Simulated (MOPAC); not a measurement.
**ZnSiH3OF (SMILES F[SiH2][O][ZnH]) at MNDOD**

Wanted: a structure relaxation of ZnSiH3OF. 

The calculation is run with MOPAC 23.2.5.

2 further runs of the same task are left out: 2 set aside as unsound or not needed.

### 1 The structure to begin with

The species is ZnSiH3OF (7 atoms), meant as a singlet with charge 0. SMILES: `F[SiH2][O][ZnH]`. All atoms were displaced at random from a relaxed shape. The run starts from this shape.

Bond lengths: F1–Si2 1.605 Å, Si2–O3 1.615 Å, O3–Zn4 1.769 Å, Si2–H5 1.479 Å, Si2–H6 1.463 Å, Zn4–H7 1.508 Å. Angles: F1–Si2–O3 110.8°, Si2–O3–Zn4 143.4°, F1–Si2–H5 105.7°, F1–Si2–H6 106.8°, O3–Si2–H5 109.6°, O3–Si2–H6 111.5°, O3–Zn4–H7 176.9°, H5–Si2–H6 112.2°.

### 2 A geometry optimisation at MNDOD

Contents of calc.mop:

```
MNDOD GNORM=0.02 BONDS MULLIK CYCLES=300 DISP AUX(PRECISION=6) THREADS=1
FH3OSiZn optimise

F     -0.254558 +1    -0.291669 +1    -1.883386 +1
Si     0.030388 +1     0.834539 +1    -0.775703 +1
O      0.107914 +1     0.180773 +1     0.698619 +1
Zn    -0.034166 +1    -1.342931 +1     1.585651 +1
H      1.341570 +1     1.420650 +1    -1.128031 +1
H     -1.056032 +1     1.809334 +1    -0.873766 +1
H     -0.124553 +1    -2.603775 +1     2.407434 +1
```

Started as:

```bash
mopac calc.mop
```

calc.out:

```text
MOPAC v23.2.5
MNDOD CALCULATION RESULTS

 *  MNDOD      - The MNDOD Hamiltonian to be used
 *  THREADS=1  - MULTI-THREADING NOT USED
 *  CYCLES=    - DO A MAXIMUM OF 300 STEPS
 *  GNORM      - EXIT WHEN GRADIENT NORM DROPS BELOW 0.020
 *  AUX        - OUTPUT AUXILIARY INFORMATION
 *  DISP       - PRINT DISPERSION AND HYDROGEN BOND ENERGIES
 *  BONDS      - FINAL BOND-ORDER MATRIX TO BE PRINTED
 *  MULLIK     - THE MULLIKEN ANALYSIS TO BE PERFORMED
MNDOD GNORM=0.02 BONDS MULLIK CYCLES=300 DISP AUX(PRECISION=6) THREADS=1
 FH3OSiZn optimise

   ATOM   CHEMICAL          X               Y               Z
  NUMBER   SYMBOL      (ANGSTROMS)     (ANGSTROMS)     (ANGSTROMS)

     1       F         -0.25455800  *  -0.29166900  *  -1.88338600  *
     2      Si          0.03038800  *   0.83453900  *  -0.77570300  *
     3       O          0.10791400  *   0.18077300  *   0.69861900  *
     4      Zn         -0.03416600  *  -1.34293100  *   1.58565100  *
     5       H          1.34157000  *   1.42065000  *  -1.12803100  *
     6       H         -1.05603200  *   1.80933400  *  -0.87376600  *
     7       H         -0.12455300  *  -2.60377500  *   2.40743400  *

          CARTESIAN COORDINATES

    NO.       ATOM           X           Y           Z

     1         F         -0.2546     -0.2917     -1.8834
     2        Si          0.0304      0.8345     -0.7757
     3         O          0.1079      0.1808      0.6986
     4        Zn         -0.0342     -1.3429      1.5857
     5         H          1.3416      1.4206     -1.1280
     6         H         -1.0560      1.8093     -0.8738
     7         H         -0.1246     -2.6038      2.4074

           Empirical Formula: H3 O F Si Zn  =     7 atoms

      MOLECULAR POINT GROUP   :   Cs

      RHF CALCULATION, NO. OF DOUBLY OCCUPIED LEVELS = 11

          Geometry optimization using EF

          DIAGONAL MATRIX USED AS START HESSIAN

 CYCLE:     1 TIME:   0.000 TIME LEFT:  2.00D  GRAD.:   182.774 HEAT: -131.6751
 CYCLE:     2 TIME:   0.000 TIME LEFT:  2.00D  GRAD.:   134.090 HEAT: -134.5943
 CYCLE:     3 TIME:   0.008 TIME LEFT:  2.00D  GRAD.:    74.717 HEAT: -139.5697
 CYCLE:     4 TIME:   0.000 TIME LEFT:  2.00D  GRAD.:    88.311 HEAT: -140.1585
 CYCLE:     5 TIME:   0.008 TIME LEFT:  2.00D  GRAD.:    62.771 HEAT: -141.6501
 CYCLE:     6 TIME:   0.000 TIME LEFT:  2.00D  GRAD.:    32.344 HEAT: -142.6156
 CYCLE:     7 TIME:   0.000 TIME LEFT:  2.00D  GRAD.:    13.118 HEAT: -143.2604
 CYCLE:     8 TIME:   0.000 TIME LEFT:  2.00D  GRAD.:    14.439 HEAT: -143.7781
 CYCLE:     9 TIME:   0.008 TIME LEFT:  2.00D  GRAD.:    12.970 HEAT: -144.3830
 CYCLE:    10 TIME:   0.000 TIME LEFT:  2.00D  GRAD.:     8.693 HEAT: -145.1092
 CYCLE:    11 TIME:   0.000 TIME LEFT:  2.00D  GRAD.:    10.286 HEAT: -145.2901
 CYCLE:    12 TIME:   0.008 TIME LEFT:  2.00D  GRAD.:    15.221 HEAT: -145.8093
 CYCLE:    13 TIME:   0.000 TIME LEFT:  2.00D  GRAD.:    13.262 HEAT: -146.2302
 CYCLE:    14 TIME:   0.000 TIME LEFT:  2.00D  GRAD.:     7.861 HEAT: -146.8985
 CYCLE:    15 TIME:   0.000 TIME LEFT:  2.00D  GRAD.:    10.065 HEAT: -146.9302
 CYCLE:    16 TIME:   0.008 TIME LEFT:  2.00D  GRAD.:     3.602 HEAT: -146.9967
 CYCLE:    17 TIME:   0.000 TIME LEFT:  2.00D  GRAD.:     2.613 HEAT: -147.0137
 CYCLE:    18 TIME:   0.000 TIME LEFT:  2.00D  GRAD.:     1.957 HEAT: -147.0260
 CYCLE:    19 TIME:   0.000 TIME LEFT:  2.00D  GRAD.:     2.023 HEAT: -147.0306
 CYCLE:    20 TIME:   0.008 TIME LEFT:  2.00D  GRAD.:     1.902 HEAT: -147.0361
 CYCLE:    21 TIME:   0.000 TIME LEFT:  2.00D  GRAD.:     1.416 HEAT: -147.0428
 CYCLE:    22 TIME:   0.000 TIME LEFT:  2.00D  GRAD.:     1.115 HEAT: -147.0453
 CYCLE:    23 TIME:   0.000 TIME LEFT:  2.00D  GRAD.:     1.129 HEAT: -147.0480
 CYCLE:    24 TIME:   0.008 TIME LEFT:  2.00D  GRAD.:     0.752 HEAT: -147.0490
 CYCLE:    25 TIME:   0.000 TIME LEFT:  2.00D  GRAD.:     0.616 HEAT: -147.0499
 CYCLE:    26 TIME:   0.000 TIME LEFT:  2.00D  GRAD.:     0.702 HEAT: -147.0513
 CYCLE:    27 TIME:   0.000 TIME LEFT:  2.00D  GRAD.:     0.767 HEAT: -147.0527
 CYCLE:    28 TIME:   0.008 TIME LEFT:  2.00D  GRAD.:     0.747 HEAT: -147.0545
 CYCLE:    29 TIME:   0.000 TIME LEFT:  2.00D  GRAD.:     0.575 HEAT: -147.0554
 CYCLE:    30 TIME:   0.000 TIME LEFT:  2.00D  GRAD.:     0.432 HEAT: -147.0563
 CYCLE:    31 TIME:   0.008 TIME LEFT:  2.00D  GRAD.:     0.413 HEAT: -147.0565
 CYCLE:    32 TIME:   0.000 TIME LEFT:  2.00D  GRAD.:     0.564 HEAT: -147.0571
 CYCLE:    33 TIME:   0.000 TIME LEFT:  2.00D  GRAD.:     0.489 HEAT: -147.0575
 CYCLE:    34 TIME:   0.000 TIME LEFT:  2.00D  GRAD.:     0.872 HEAT: -147.0594
 CYCLE:    35 TIME:   0.000 TIME LEFT:  2.00D  GRAD.:     0.609 HEAT: -147.0599
 CYCLE:    36 TIME:   0.008 TIME LEFT:  2.00D  GRAD.:     0.239 HEAT: -147.0604
 CYCLE:    37 TIME:   0.000 TIME LEFT:  2.00D  GRAD.:     0.107 HEAT: -147.0605
 CYCLE:    38 TIME:   0.000 TIME LEFT:  2.00D  GRAD.:     0.067 HEAT: -147.0606
 CYCLE:    39 TIME:   0.000 TIME LEFT:  2.00D  GRAD.:     0.035 HEAT: -147.0606
 CYCLE:    40 TIME:   0.008 TIME LEFT:  2.00D  GRAD.:     0.021 HEAT: -147.0606
 CYCLE:    41 TIME:   0.000 TIME LEFT:  2.00D  GRAD.:     0.020 HEAT: -147.0606
 CYCLE:    42 TIME:   0.000 TIME LEFT:  2.00D  GRAD.:     0.021 HEAT: -147.0606
 CYCLE:    43 TIME:   0.000 TIME LEFT:  2.00D  GRAD.:     0.021 HEAT: -147.0606
 CYCLE:    44 TIME:   0.008 TIME LEFT:  2.00D  GRAD.:     0.021 HEAT: -147.0606
 CYCLE:    45 TIME:   0.000 TIME LEFT:  2.00D  GRAD.:     0.022 HEAT: -147.0606
 CYCLE:    46 TIME:   0.000 TIME LEFT:  2.00D  GRAD.:     0.030 HEAT: -147.0606
 CYCLE:    47 TIME:   0.000 TIME LEFT:  2.00D  GRAD.:     0.021 HEAT: -147.0606
 CYCLE:    48 TIME:   0.008 TIME LEFT:  2.00D  GRAD.:     0.025 HEAT: -147.0606
 CYCLE:    49 TIME:   0.000 TIME LEFT:  2.00D  GRAD.:     0.022 HEAT: -147.0606

 HEAT OF FORMATION IS ESSENTIALLY STATIONARY

 -------------------------------------------------------------------------------
 MNDOD GNORM=0.02 BONDS MULLIK CYCLES=300 DISP AUX(PRECISION=6) THREADS=1
 FH3OSiZn optimise

     GEOMETRY OPTIMISED USING EIGENVECTOR FOLLOWING (EF).
     SCF FIELD WAS ACHIEVED

                              MNDOD CALCULATION

          FINAL HEAT OF FORMATION =       -147.06057 KCAL/MOL =    -615.30142 KJ/MOL

          TOTAL ENERGY            =     -22188.75817 KCAL/MOL = ELECTRONIC ENERGY + CORE-CORE REPULSION
          ENERGY OF ATOMS         =      22041.69760 KCAL/MOL
                              SUM =       -147.06057 KCAL/MOL
          DISPERSION ENERGY       =          0.00000 KCAL/MOL
                              SUM =       -147.06057 KCAL/MOL = FINAL HEAT OF FORMATION

          TOTAL ENERGY            =       -962.17676 EV
          ELECTRONIC ENERGY       =      -2028.13253 EV
          CORE-CORE REPULSION     =       1065.95577 EV
          COSMO AREA              =        114.53 SQUARE ANGSTROMS
          COSMO VOLUME            =         94.70 CUBIC ANGSTROMS

          GRADIENT NORM           =          0.02173          =       0.00821 PER ATOM
          IONIZATION POTENTIAL    =         12.605774 EV
          HOMO LUMO ENERGIES (EV) =        -12.606 -0.143
          NO. OF FILLED LEVELS    =         11
          MOLECULAR WEIGHT        =        131.4870         POINT GROUP:  Cs

          MOLECULAR DIMENSIONS (Angstroms)

            Atom       Atom       Distance
            H     7    F     1     5.71792
            F     1    H     5     2.40139
            H     6    H     5     2.01870

          SCF CALCULATIONS        =         51

          WALL-CLOCK TIME         =      0.117 SECONDS
          COMPUTATION TIME        =      0.063 SECONDS

   ATOM   CHEMICAL          X               Y               Z
  NUMBER   SYMBOL      (ANGSTROMS)     (ANGSTROMS)     (ANGSTROMS)

     1       F         -0.24272124  *   0.04333458  *  -2.28861655  *
     2      Si          0.03233369  *   0.83768012  *  -0.81705665  *
     3       O          0.00236646  *  -0.26528585  *   0.41706704  *
     4      Zn         -0.00637265  *  -1.36368019  *   1.85215334  *
     5       H          1.28663345  *   1.49423133  *  -0.92039288  *
     6       H         -0.97574260  *   1.82726539  *  -0.67745192  *
     7       H         -0.01489145  *  -2.22200982  *   2.95647106  *

                             CARTESIAN COORDINATES

   1    F       -0.242721236     0.043334579    -2.288616554
   2   Si        0.032333686     0.837680118    -0.817056646
   3    O        0.002366456    -0.265285848     0.417067045
   4   Zn       -0.006372648    -1.363680189     1.852153340
   5    H        1.286633449     1.494231327    -0.920392880
   6    H       -0.975742601     1.827265390    -0.677451915
   7    H       -0.014891450    -2.222009819     2.956471061

           Empirical Formula: H3 O F Si Zn  =     7 atoms

      MOLECULAR POINT GROUP   :   Cs

                  EIGENVALUES
 -44.12857 -39.59262 -18.97552 -16.82100 -16.30482 -16.20174 -14.78571 -14.25410
 -13.56872 -13.31826 -12.60577  -0.14262  -0.14107   0.26955   2.31494   3.14478
   3.69696   3.71601   4.73824  13.22705  13.25746  13.74684  14.83321  15.97186

              NET ATOMIC CHARGES AND DIPOLE CONTRIBUTIONS

  ATOM NO.   TYPE          CHARGE      No. of ELECS.   s-Pop       p-Pop       d-Pop
    1          F          -0.321800        7.3218     1.82983     5.49197
    2         Si           1.053712        2.9463     0.90449     1.54212     0.49968
    3          O          -0.566111        6.5661     1.70499     4.86113
    4         Zn           0.430956        1.5690     0.89933     0.66971
    5          H          -0.287711        1.2877     1.28771
    6          H          -0.287744        1.2877     1.28774
    7          H          -0.021303        1.0213     1.02130
 DIPOLE           X         Y         Z       TOTAL
 POINT-CHG.     0.091    -2.292     4.007     4.617
 HYBRID         0.023     1.135    -1.352     1.766
 SUM            0.114    -1.156     2.655     2.898

          ATOMIC ORBITAL ELECTRON POPULATIONS

     Atom    s        px        py        pz      x^2-y^2     xz        z^2       yz        xy
    1  F   1.82983   1.89780   1.85296   1.74121
    2 Si   0.90449   0.59413   0.51448   0.43350   0.04709   0.08970   0.14848   0.10670   0.10770
    3  O   1.70499   1.76368   1.58308   1.51436
    4 Zn   0.89933   0.09983   0.23969   0.33020
    5  H   1.28771
    6  H   1.28774
    7  H   1.02130

          BONDING CONTRIBUTION OF EACH M.O.

  0.7596  0.9822  1.4902  1.1675  0.8944  0.5614  1.2520  1.0698  1.9603  0.7766
  1.3778 -0.3459 -0.3489 -1.8311 -2.1133 -1.3266 -1.6031 -1.1925 -1.3662 -0.2729
 -0.3289 -0.4364 -0.5337 -0.5922

            (VALENCIES)   BOND ORDERS

     1  F     (1.143)     2 Si 1.087     3  O 0.021     5  H 0.014     6  H 0.014

     2 Si     (4.114)     3  O 1.239     1  F 1.087     5  H 0.862     6  H 0.862     4 Zn 0.057

     3  O     (2.224)     2 Si 1.239     4 Zn 0.922     1  F 0.021     6  H 0.014     5  H 0.014     7  H 0.012

     4 Zn     (1.977)     7  H 0.980     3  O 0.922     2 Si 0.057

     5  H     (0.917)     2 Si 0.862     6  H 0.021     3  O 0.014     1  F 0.014

     6  H     (0.917)     2 Si 0.862     5  H 0.021     3  O 0.014     1  F 0.014

     7  H     (1.000)     4 Zn 0.980     3  O 0.012

           MULLIKEN POPULATION ANALYSIS

        MULLIKEN POPULATIONS AND CHARGES

      NO.  ATOM   POPULATION      CHARGE
        1    F     7.492885     -0.492885
        2   Si     2.182575      1.817425
        3    O     6.830401     -0.830401
        4   Zn     1.479806      0.520194
        5    H     1.475020     -0.475020
        6    H     1.475070     -0.475070
        7    H     1.064243     -0.064243

 *                    *
 * JOB ENDED NORMALLY *
 *                    *

 TOTAL JOB TIME:             0.12 SECONDS

 == MOPAC DONE ==
```

Run time: 0.14 s. Hardware: 1 thread of AMD EPYC 9R45 (Zen 5), shared host.

Steps, from the record of the run:

| step | energy from the first frame kept (eV) | largest force (eV/Å) |
| --- | --- | --- |
| 0 | 0.0000 | 5.2668 |
| 2 | -0.3423 | 2.3365 |
| 4 | -0.4326 | 1.8256 |
| 6 | -0.5024 | 0.4076 |
| 8 | -0.5511 | 0.2977 |
| 10 | -0.5904 | 0.2278 |
| 12 | -0.6312 | 0.3063 |
| 14 | -0.6615 | 0.3077 |
| 16 | -0.6651 | 0.0607 |
| 18 | -0.6659 | 0.0490 |
| 20 | -0.6664 | 0.0312 |
| 22 | -0.6666 | 0.0319 |
| 24 | -0.6667 | 0.0181 |
| 26 | -0.6668 | 0.0176 |
| 28 | -0.6670 | 0.0173 |
| 30 | -0.6670 | 0.0096 |
| 32 | -0.6670 | 0.0123 |
| 34 | -0.6671 | 0.0170 |
| 36 | -0.6672 | 0.0026 |
| 38 | -0.6672 | 0.0009 |
| 40 | -0.6672 | 0.0006 |
| 42 | -0.6672 | 0.0006 |
| 44 | -0.6672 | 0.0007 |
| 46 | -0.6672 | 0.0006 |
| 48 | -0.6672 | 0.0006 |

After the run. Bond lengths: F1–Si2 1.695 Å, Si2–O3 1.655 Å, O3–Zn4 1.807 Å, Si2–H5 1.420 Å, Si2–H6 1.420 Å, Zn4–H7 1.399 Å. Angles: F1–Si2–O3 109.4°, Si2–O3–Zn4 175.6°, F1–Si2–H5 107.3°, F1–Si2–H6 107.3°, O3–Si2–H5 112.2°, O3–Si2–H6 112.2°, O3–Zn4–H7 179.6°, H5–Si2–H6 108.2°.

### 3 What came out

At MNDOD:

| quantity | value |
| --- | --- |
| total energy at the end | -35.35934 Eh |
| dipole moment | 2.90 D |
| HOMO energy | -12.61 eV |
| LUMO energy | -0.14 eV |
| HOMO–LUMO gap | 12.46 eV |
| heat of formation | -147.1 kcal/mol |

**Reading.** At the final geometry: Bond lengths: F1–Si2 1.695 Å, Si2–O3 1.655 Å, O3–Zn4 1.807 Å, Si2–H5 1.420 Å, Si2–H6 1.420 Å, Zn4–H7 1.399 Å. Angles: F1–Si2–O3 109.4°, Si2–O3–Zn4 175.6°, F1–Si2–H5 107.3°, F1–Si2–H6 107.3°, O3–Si2–H5 112.2°, O3–Si2–H6 112.2°, O3–Zn4–H7 179.6°, H5–Si2–H6 108.2°. The optimisation took 48 steps and changed the energy by -0.667 eV.
